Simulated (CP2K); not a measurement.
**PM6 run of C2H2AlCl (SMILES [Cl][Al]1[CH]=[CH]1)**

What is the vertical ionisation energy of C2H2AlCl at PM6? 

Program for the calculation: CP2K 2026.2.

1 further run of the same task is left out (set aside as unsound or not needed).

### 1 Starting point

The species is C2H2AlCl (6 atoms), meant as a singlet with charge 0. As SMILES, `[Cl][Al]1[CH]=[CH]1`. The shape comes from GFN2-xTB, which is rough for such elements, and wasn't checked as a minimum.

Bond lengths: Cl1–Al2 2.017 Å, Al2–C3 1.922 Å, Al2–C4 1.921 Å, C3–C4 1.392 Å, C3–H5 1.091 Å, C4–H6 1.090 Å. Angles: Cl1–Al2–C3 158.8°, Cl1–Al2–C4 158.7°, C3–Al2–C4 42.5°, Al2–C3–C4 68.7°, Al2–C4–C3 68.8°, Al2–C3–H5 167.5°, C4–C3–H5 123.8°, Al2–C4–H6 167.3°, C3–C4–H6 123.9°.

### 2 Energy and forces at PM6

molecule.pdb

```
HETATM    1 Cl   MOL A   1      -1.459  -2.644   0.987  1.00  0.00          CL
HETATM    2 Al   MOL A   1      -0.531  -0.966   0.361  1.00  0.00          AL
HETATM    3 C    MOL A   1       0.754   0.140  -0.545  1.00  0.00           C
HETATM    4 C    MOL A   1      -0.173   0.910   0.152  1.00  0.00           C
HETATM    5 H    MOL A   1       1.573   0.560  -1.130  1.00  0.00           H
HETATM    6 H    MOL A   1      -0.163   2.000   0.175  1.00  0.00           H
END
```

mol.inp

```
&GLOBAL
  PROJECT_NAME mol
  RUN_TYPE ENERGY_FORCE
  PRINT_LEVEL MEDIUM
&END GLOBAL

&FORCE_EVAL
  METHOD QUICKSTEP
  &DFT
    CHARGE 0
    MULTIPLICITY 1
    ! Quickstep
    &QS
      METHOD PM6
      EPS_DEFAULT 1.0E-10
      &SE
        &COULOMB
          CUTOFF [angstrom] 50
          RC_RANGE [angstrom] 0
        &END COULOMB
        &EXCHANGE
          CUTOFF [angstrom] 50
          RC_RANGE [angstrom] 0
        &END EXCHANGE
      &END SE
    &END QS
    ! no periodic images
    &POISSON
      PERIODIC NONE
      POISSON_SOLVER ANALYTIC
    &END POISSON
    &SCF
      SCF_GUESS ATOMIC
      EPS_SCF 1.0E-07
      MAX_SCF 50
      &OT ON
        MINIMIZER DIIS
        PRECONDITIONER FULL_SINGLE_INVERSE
      &END OT
      &OUTER_SCF
        EPS_SCF 1.0E-07
        MAX_SCF 10
      &END OUTER_SCF
    &END SCF
    &PRINT
      &MOMENTS
        PERIODIC F
        REFERENCE COM
        MAX_MOMENT 1
      &END MOMENTS
      &MO_CUBES
        NLUMO 3
        NHOMO -1
        WRITE_CUBE F
      &END MO_CUBES
      &HIRSHFELD OFF
      &END HIRSHFELD
    &END PRINT
  &END DFT
  &SUBSYS
    ! vacuum box
    &CELL
      ABC [angstrom] 11 12.6 10.1
      PERIODIC NONE
    &END CELL
    &TOPOLOGY
      COORD_FILE_NAME molecule.pdb
      COORD_FILE_FORMAT PDB
      CONN_FILE_FORMAT OFF
      &CENTER_COORDINATES
      &END CENTER_COORDINATES
    &END TOPOLOGY
  &END SUBSYS
  &PRINT
    &FORCES ON
    &END FORCES
  &END PRINT
&END FORCE_EVAL
```

Started as:

```
OMP_NUM_THREADS=1 cp2k.psmp -i mol.inp > mol.out 2>&1
```

Log:

```text
CP2K| version string:                                       CP2K version 2026.2
[...]
 GLOBAL| Method name                                                        CP2K
[...]
 GLOBAL| Run type                                                   ENERGY_FORCE
[...]
                             - Atoms:                                          6
[...]
                             - Spherical basis functions:                     28
[...]
 Number of electrons:                                                         20
[...]
     1 OT DIIS     0.80E-01    0.0     0.25546311       -17.1464457716 -1.71E+01
[...]
    20 OT DIIS     0.80E-01    0.0     0.00000004       -21.1534315329 -1.23E-12
  *** SCF run converged in    20 steps ***
  Core-core repulsion energy [eV]:                            811.80982646962264
  Core Hamiltonian energy [eV]:                              -931.35955423191092
  Two-electron integral energy [eV]:                         -912.12883512764643
  Electronic energy [eV]:                                   -1387.42397179573413
  Total energy [eV]:                                         -575.61414532611150
  Atomic reference energy [eV]:                               577.91230978800286
  Heat of formation [kcal/mol]:                                52.99693569795304
[...]
 SE_DIPOLE| Moment [Debye]          0.30737721       0.56487244      -0.21462770
 SE_DIPOLE| Derivative [a.u.]       0.00000000       0.00000000       0.00000000
 *** WARNING in qs_scf_post_se.F:140 :: Printing of MO cube files not ***
 *** implemented for Semi-Empirical method.                           ***
 ENERGY| Total FORCE_EVAL ( QS ) energy [hartree]            -21.153431532936377
 FORCES| Atomic forces [hartree/bohr]
 FORCES|   Atom     x               y               z               |f|
 FORCES|      1 -4.36729843E-03 -8.01823743E-03  2.97996381E-03   9.60445789E-03
 FORCES|      2  1.42292340E-02  2.58029750E-02 -9.71841712E-03   3.10276047E-02
 FORCES|      3 -2.20820248E-02  3.69404967E-02  1.71587672E-02   4.63318401E-02
 FORCES|      4  3.60282452E-02 -1.12896035E-02 -2.65578971E-02   4.61607138E-02
 FORCES|      5 -7.03362468E-03 -2.58499920E-02  4.39816352E-03   2.71484402E-02
 FORCES|      6 -1.67745314E-02 -1.75856389E-02  1.17394197E-02   2.69898790E-02
 FORCES| Sum     3.53883589E-16  1.38777878E-16 -3.46944695E-17
 FORCES| Total atomic force                                       3.81702240E-16
[...]
```

Wall time 0.78 s (1 thread of Arm Neoverse V1, shared host).

### 3 The doublet cation, same level

molecule.pdb is that of step 2.

mol.inp: that of step 2 with these lines changed.

```diff
@@ -9,5 +9,6 @@
   &DFT
-    CHARGE 0
-    MULTIPLICITY 1
-    ! Quickstep
+    CHARGE 1
+    MULTIPLICITY 2
+    UKS T
+    # Quickstep
     &QS
@@ -26,3 +27,3 @@
     &END QS
-    ! no periodic images
+    # isolated system
     &POISSON
@@ -31,2 +32,3 @@
     &END POISSON
+    # self-consistent field
     &SCF
@@ -34,6 +36,6 @@
       EPS_SCF 1.0E-07
-      MAX_SCF 50
-      &OT ON
+      MAX_SCF 40
+      &OT
         MINIMIZER DIIS
-        PRECONDITIONER FULL_SINGLE_INVERSE
+        PRECONDITIONER FULL_ALL
       &END OT
@@ -51,3 +53,3 @@
       &MO_CUBES
-        NLUMO 3
+        NLUMO 1
         NHOMO -1
@@ -60,5 +62,5 @@
   &SUBSYS
-    ! vacuum box
+    # box in angstrom
     &CELL
-      ABC [angstrom] 11 12.6 10.1
+      ABC 11 12.6 10.1
       PERIODIC NONE
```

Started as:

```
OMP_NUM_THREADS=1 cp2k.psmp -i mol.inp > mol.out 2>&1
```

Log:

```text
CP2K| version string:                                       CP2K version 2026.2
[...]
 GLOBAL| Method name                                                        CP2K
[...]
 GLOBAL| Run type                                                   ENERGY_FORCE
[...]
                             - Atoms:                                          6
[...]
                             - Spherical basis functions:                     28
[...]
 Number of electrons:                                                         10
[...]
     1 OT DIIS     0.15E+00    0.0     0.14775285       -16.6996301605 -1.67E+01
[...]
    28 OT DIIS     0.15E+00    0.0     0.00000005       -20.8449203346 -5.62E-12
  *** SCF run converged in    28 steps ***
  Core-core repulsion energy [eV]:                            811.80982646962264
  Core Hamiltonian energy [eV]:                              -902.40564871539004
  Two-electron integral energy [eV]:                         -953.24661287932111
  Electronic energy [eV]:                                   -1379.02895515505065
  Total energy [eV]:                                         -567.21912868542802
  Atomic reference energy [eV]:                               577.91230978800286
  Heat of formation [kcal/mol]:                               246.59063382841575
[...]
 SE_DIPOLE| Moment [Debye]         -2.09110699      -3.77231860       1.40774218
 SE_DIPOLE| Derivative [a.u.]       0.00000000       0.00000000       0.00000000
 *** WARNING in qs_scf_post_se.F:140 :: Printing of MO cube files not ***
 *** implemented for Semi-Empirical method.                           ***
 ENERGY| Total FORCE_EVAL ( QS ) energy [hartree]            -20.844920334647792
 FORCES| Atomic forces [hartree/bohr]
 FORCES|   Atom     x               y               z               |f|
 FORCES|      1  8.52192772E-03  1.52978387E-02 -5.71838278E-03   1.84213741E-02
 FORCES|      2 -4.15730809E-02 -7.50657262E-02  2.81174222E-02   9.02982488E-02
 FORCES|      3 -4.77414095E-02  1.14215270E-01  3.79825845E-02   1.29487632E-01
 FORCES|      4  1.03855545E-01 -1.23186782E-02 -7.60151888E-02   1.29290498E-01
 FORCES|      5  3.68264817E-03 -3.37749822E-02 -3.62180684E-03   3.41676573E-02
 FORCES|      6 -2.67456306E-02 -8.35372256E-03  1.92553716E-02   3.39982760E-02
 FORCES| Sum    -5.27355937E-16 -3.88578059E-16  1.24900090E-16
 FORCES| Total atomic force                                       6.66856225E-16
[...]
```

Wall time 1.3 s (1 thread of Arm Neoverse V1, shared host).

### 4 Outcome

At PM6:

| quantity | value |
| --- | --- |
| singlet C2H2AlCl: total energy | -21.15343 Eh |
| singlet C2H2AlCl: dipole moment | 0.68 D |
| singlet C2H2AlCl: heat of formation at this unrelaxed shape | 53.0 kcal/mol |
| singlet C2H2AlCl: largest force on an atom | 2.382 eV/Å |
| doublet cation: total energy | -20.84492 Eh |
| doublet cation: heat of formation at this unrelaxed shape | 246.6 kcal/mol |
| doublet cation: largest force on an atom | 6.659 eV/Å |
| vertical ionisation energy (to the doublet cation) | 8.395 eV |

In words: Removing an electron at fixed nuclei costs 8.40 eV (194 kcal/mol). The largest force (singlet C2H2AlCl) is 2.38 eV/Å: the shape isn't a stationary point for this species at this level.
